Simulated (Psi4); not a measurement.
**M06-L/def2-SVP (core potential) run of CH3Cl2Pb− (SMILES [CH3][Pb-]([Cl])[Cl])**

Aim: the vertical ionisation energy of CH3Cl2Pb− at M06-L/def2-SVP (core potential), from 2 runs. 

Program for the calculation: Psi4 1.11.

2 further runs of the same task are left out: 2 set aside as unsound or not needed.

**1. The molecule**

CH3Cl2Pb− has 7 atoms, charge -1, and is taken as a singlet. As SMILES, `[CH3][Pb-]([Cl])[Cl]`. Geometry: a GFN2-xTB relaxation, a rough one for these elements and not checked as a minimum.

Bond lengths: C1–Pb2 2.401 Å, Pb2–Cl3 2.608 Å, Pb2–Cl4 2.609 Å, C1–H5 1.091 Å, C1–H6 1.085 Å, C1–H7 1.085 Å. Angles: C1–Pb2–Cl3 96.4°, C1–Pb2–Cl4 96.3°, Cl3–Pb2–Cl4 107.3°, Pb2–C1–H5 109.8°, Pb2–C1–H6 112.2°, Pb2–C1–H7 112.6°, H5–C1–H6 107.4°, H5–C1–H7 107.3°, H6–C1–H7 107.3°.

**2. Energy and gradient at M06-L/def2-SVP (core potential)**

The input, calc.py:

```python
import psi4

psi4.set_memory('1600 MB')
psi4.set_num_threads(1)
psi4.set_output_file('run.log', False)

mol = psi4.geometry("""
-1 1
C     -1.95295636    -0.00321253    -0.01948308
Pb     2.19533263     0.00325033    -1.85758188
Cl     3.86666311    -3.96213207     0.54613085
Cl     3.84636745     3.97847820     0.54467576
H     -3.36847461    -0.27355675    -1.49282695
H     -2.38300133     1.76387036     0.92823347
H     -2.20396868    -1.50667864     1.35085182
units au
symmetry c1
no_reorient
no_com
""")

psi4.set_options({
    'basis': 'def2-SVP',
    'puream': True,
    'e_convergence': 1e-09,
    'd_convergence': 1e-08,
    'scf_type': 'pk',
    'dft_radial_points': 99,
    'dft_spherical_points': 590,
})

e, wfn = psi4.gradient('m06-l', molecule=mol, return_wfn=True)
print('gradient / Eh bohr^-1')
print(e.np.round(6))
print(f'energy = {wfn.energy():.10f} Eh')
for k, v in sorted(psi4.core.scalar_variables().items()):
    print(f'{k:45s} {v:18.10f}')
```

On the command line:

```sh
python calc.py
```

run.log:

```text
[...]
    !!!  WARNING: ECP capability is in beta. Please check occupations closely.  !!!
[...]
  Running in c1 symmetry.
[...]
  Nuclear repulsion =  280.760177241920758
[...]
  Multiplicity = 1
[...]
  Nalpha       = 33
  Nbeta        = 33
[...]
    Number of basis functions: 91
[...]
   @RKS iter   1: -1152.73136219908838   -1.38122e+00   9.52774e-03 ADIIS/DIIS
[...]
   @RKS iter  13: -1153.15859555337579   -4.09273e-12   5.72326e-09 DIIS
[...]
    Orbital Energies [Eh]
    ---------------------
    Doubly Occupied:
       1A   -100.896644     2A   -100.896484     3A     -9.871796
       4A     -9.164858     5A     -9.164697     6A     -6.873324
       7A     -6.873167     8A     -6.869638     9A     -6.869477
      10A     -6.869210    11A     -6.869046    12A     -5.230425
      13A     -3.091280    14A     -3.090829    15A     -3.084138
      16A     -0.634417    17A     -0.629980    18A     -0.625528
      19A     -0.623615    20A     -0.623386    21A     -0.535001
      22A     -0.526296    23A     -0.464017    24A     -0.269136
      25A     -0.193455    26A     -0.189561    27A     -0.113413
      28A     -0.095847    29A     -0.084057    30A     -0.072649
      31A     -0.071943    32A     -0.069970    33A     -0.025122
[...]
  @RKS Final Energy: -1153.15859555337579
   => Energetics <=
    Nuclear Repulsion Energy =            280.7601772419207578
    One-Electron Energy =               -2234.2438768174142751
    Two-Electron Energy =                 879.9182006515328567
    DFT Exchange-Correlation Energy =     -79.5930966294152000
    Empirical Dispersion Energy =           0.0000000000000000
    VV10 Nonlocal Energy =                  0.0000000000000000
    Total Energy =                      -1153.1585955533757897
[...]
 Multipole Moments:
 ------------------------------------------------------------------------------------
     Multipole            Electronic (a.u.)      Nuclear  (a.u.)        Total (a.u.)
 ------------------------------------------------------------------------------------
 L = 1.  Multiply by 2.5417464519 to convert [e a0] to [Debye]
 Dipole X            :       -162.7471620          159.7456546           -3.0015074
 Dipole Y            :         -0.3222604            0.3137513           -0.0085091
 Dipole Z            :         21.0277636          -21.6537291           -0.6259656
 Magnitude           :                                                    3.0660972
[...]
  -Total Gradient:
     Atom            X                  Y                   Z
    ------   -----------------  -----------------  -----------------
       1       -0.007634969944    -0.000018602636     0.003904326143
       2        0.007152384039    -0.000039773423     0.009951918932
       3       -0.001749332004     0.004489437821    -0.005382960300
       4       -0.001724578414    -0.004491043347    -0.005335202945
       5        0.005653582096     0.001405891188     0.008029086780
       6       -0.000066922498    -0.011340873959    -0.004616528013
       7       -0.001242459825     0.010002313454    -0.007423698470
[...]
```

On the terminal:

```text
gradient / Eh bohr^-1
[[-7.6350e-03 -1.9000e-05  3.9040e-03]
 [ 7.1520e-03 -4.0000e-05  9.9520e-03]
 [-1.7490e-03  4.4890e-03 -5.3830e-03]
 [-1.7250e-03 -4.4910e-03 -5.3350e-03]
 [ 5.6540e-03  1.4060e-03  8.0290e-03]
 [-6.7000e-05 -1.1341e-02 -4.6170e-03]
 [-1.2420e-03  1.0002e-02 -7.4240e-03]]
energy = -1153.1585955534 Eh
CURRENT ENERGY                                  -1153.1585955534
CURRENT REFERENCE ENERGY                        -1153.1585955534
DD SOLVATION ENERGY                                 0.0000000000
DFT FUNCTIONAL TOTAL ENERGY                     -1153.1585955534
DFT TOTAL ENERGY                                -1153.1585955534
DFT VV10 ENERGY                                     0.0000000000
DFT XC ENERGY                                     -79.5930966294
GRID ELECTRONS ALPHA                               32.9999982927
GRID ELECTRONS BETA                                32.9999982927
GRID ELECTRONS TOTAL                               65.9999965855
NUCLEAR REPULSION ENERGY                          280.7601772419
ONE-ELECTRON ENERGY                             -2234.2438768174
PCM POLARIZATION ENERGY                             0.0000000000
PE ENERGY                                           0.0000000000
SCF ITERATION ENERGY                            -1153.1585955534
SCF ITERATIONS                                     13.0000000000
SCF TOTAL ENERGY                                -1153.1585955534
TWO-ELECTRON ENERGY                               879.9182006515
XC GRID RADIAL POINTS                              99.0000000000
XC GRID SPHERICAL POINTS                          590.0000000000
XC GRID TOTAL POINTS                           384708.0000000000
```

It took 69 s on 1 thread of AMD EPYC 7R43 (Zen 3), shared host; peak memory 0.94 GiB.

**3. Doublet neutral CH3Cl2Pb: the energy at UM06-L/def2-SVP (core potential)**

The input, run.py:

```python
import psi4

psi4.set_memory('1600 MB')
psi4.set_num_threads(1)
psi4.core.set_output_file('output.dat', False)

geom = psi4.geometry("""
0 2
C     -1.033460    -0.001700    -0.010310
Pb     1.161720     0.001720    -0.982990
Cl     2.046150    -2.096670     0.289000
Cl     2.035410     2.105320     0.288230
H     -1.782520    -0.144760    -0.789970
H     -1.261030     0.933400     0.491200
H     -1.166290    -0.797300     0.714840
symmetry c1
no_reorient
no_com
""")

options = {'basis': 'def2-SVP', 'reference': 'uks', 'puream': True, 'e_convergence': 1e-09, 'd_convergence': 1e-08, 'scf_type': 'pk', 'dft_radial_points': 99, 'dft_spherical_points': 590, 'maxiter': 100}
psi4.set_options(options)

e_tot, wfn = psi4.energy('m06-l', return_wfn=True)
psi4.oeprop(wfn, 'DIPOLE', 'QUADRUPOLE', 'LOWDIN_CHARGES', title='M06-L')
print(f'total energy {e_tot:.8f} hartree = {e_tot * 27.211386:.5f} eV')
```

On the command line:

```sh
python run.py
```

output.dat:

```text
[...]
    !!!  WARNING: ECP capability is in beta. Please check occupations closely.  !!!
[...]
  Running in c1 symmetry.
[...]
  Nuclear repulsion =  280.760176860562240
[...]
  Multiplicity = 2
[...]
  Nalpha       = 33
  Nbeta        = 32
[...]
    Number of basis functions: 91
[...]
   @UKS iter   1: -1152.65121643823704   -1.32812e+00   8.74742e-03 DIIS/ADIIS
[...]
   @UKS iter  15: -1153.03698870959897   -9.09495e-12   8.42347e-09 DIIS
[...]
   @S^2 Observed:                7.564038104E-01
[...]
    Orbital Energies [Eh]
    ---------------------
    Alpha Occupied:
       1A   -101.098853     2A   -101.098823     3A    -10.108497
       4A     -9.366078     5A     -9.366058     6A     -7.076029
       7A     -7.076019     8A     -7.071308     9A     -7.071269
      10A     -7.069825    11A     -7.069810    12A     -5.455962
      13A     -3.315310    14A     -3.314152    15A     -3.313850
      16A     -0.856064    17A     -0.854862    18A     -0.852196
      19A     -0.850886    20A     -0.850780    21A     -0.733630
      22A     -0.723518    23A     -0.688580    24A     -0.486334
      25A     -0.406383    26A     -0.404452    27A     -0.310925
      28A     -0.309216    29A     -0.277048    30A     -0.264642
      31A     -0.261952    32A     -0.259531    33A     -0.246407
[...]
  @UKS Final Energy: -1153.03698870959897
   => Energetics <=
    Nuclear Repulsion Energy =            280.7601768605622397
    One-Electron Energy =               -2220.7154690843017306
    Two-Electron Energy =                 866.1888118259730618
    DFT Exchange-Correlation Energy =     -79.2705083118326712
    Empirical Dispersion Energy =           0.0000000000000000
    VV10 Nonlocal Energy =                  0.0000000000000000
    Total Energy =                      -1153.0369887095989725
[...]
 Multipole Moments:
 ------------------------------------------------------------------------------------
     Multipole            Electronic (a.u.)      Nuclear  (a.u.)        Total (a.u.)
 ------------------------------------------------------------------------------------
 L = 1.  Multiply by 2.5417464519 to convert [e a0] to [Debye]
 Dipole X            :       -161.2259410          159.7456548           -1.4802862
 Dipole Y            :         -0.3181996            0.3137512           -0.0044484
 Dipole Z            :         20.2625546          -21.6537292           -1.3911746
 Magnitude           :                                                    2.0314118
 L = 2.  Multiply by 1.3450342976 to convert [e a0^2] to [Debye ang]
 Quadrupole XX       :       -705.2376447          656.4713496          -48.7662952
 Quadrupole XY       :          0.0756269           -0.0647326            0.0108942
[...]
```

The script printed:

```text
total energy -1153.03698871 hartree = -31375.73457 eV
```

Run time: 81 s. Hardware: 1 thread of AMD EPYC 7R43 (Zen 3), shared host; peak memory 0.94 GiB.

**4. Outcome**

Level: M06-L/def2-SVP (core potential).

| quantity | value |
| --- | --- |
| singlet CH3Cl2Pb−: total energy | -1153.15860 Eh |
| singlet CH3Cl2Pb−: HOMO energy | -0.68 eV |
| singlet CH3Cl2Pb−: LUMO energy | 3.39 eV |
| singlet CH3Cl2Pb−: HOMO–LUMO gap (to an unbound level, set by the basis) | 4.07 eV |
| singlet CH3Cl2Pb−: largest force on an atom | 0.644 eV/Å |
| doublet neutral CH3Cl2Pb: total energy | -1153.03699 Eh |
| doublet neutral CH3Cl2Pb: dipole moment | 5.16 D |
| doublet neutral CH3Cl2Pb: HOMO energy (highest over α and β) | -6.71 eV |
| doublet neutral CH3Cl2Pb: LUMO energy (lowest over α and β) | -5.87 eV |
| doublet neutral CH3Cl2Pb: ⟨S²⟩ | 0.756 |
| vertical detachment energy (to the doublet neutral) | 3.309 eV |

What this shows: Removing an electron at fixed nuclei costs 3.31 eV (319 kJ/mol). The largest force (singlet CH3Cl2Pb−) is 0.64 eV/Å: the shape isn't a stationary point for this species at this level. The negative HOMO energy of the first species, 0.68 eV, lies 2.63 eV below that difference.
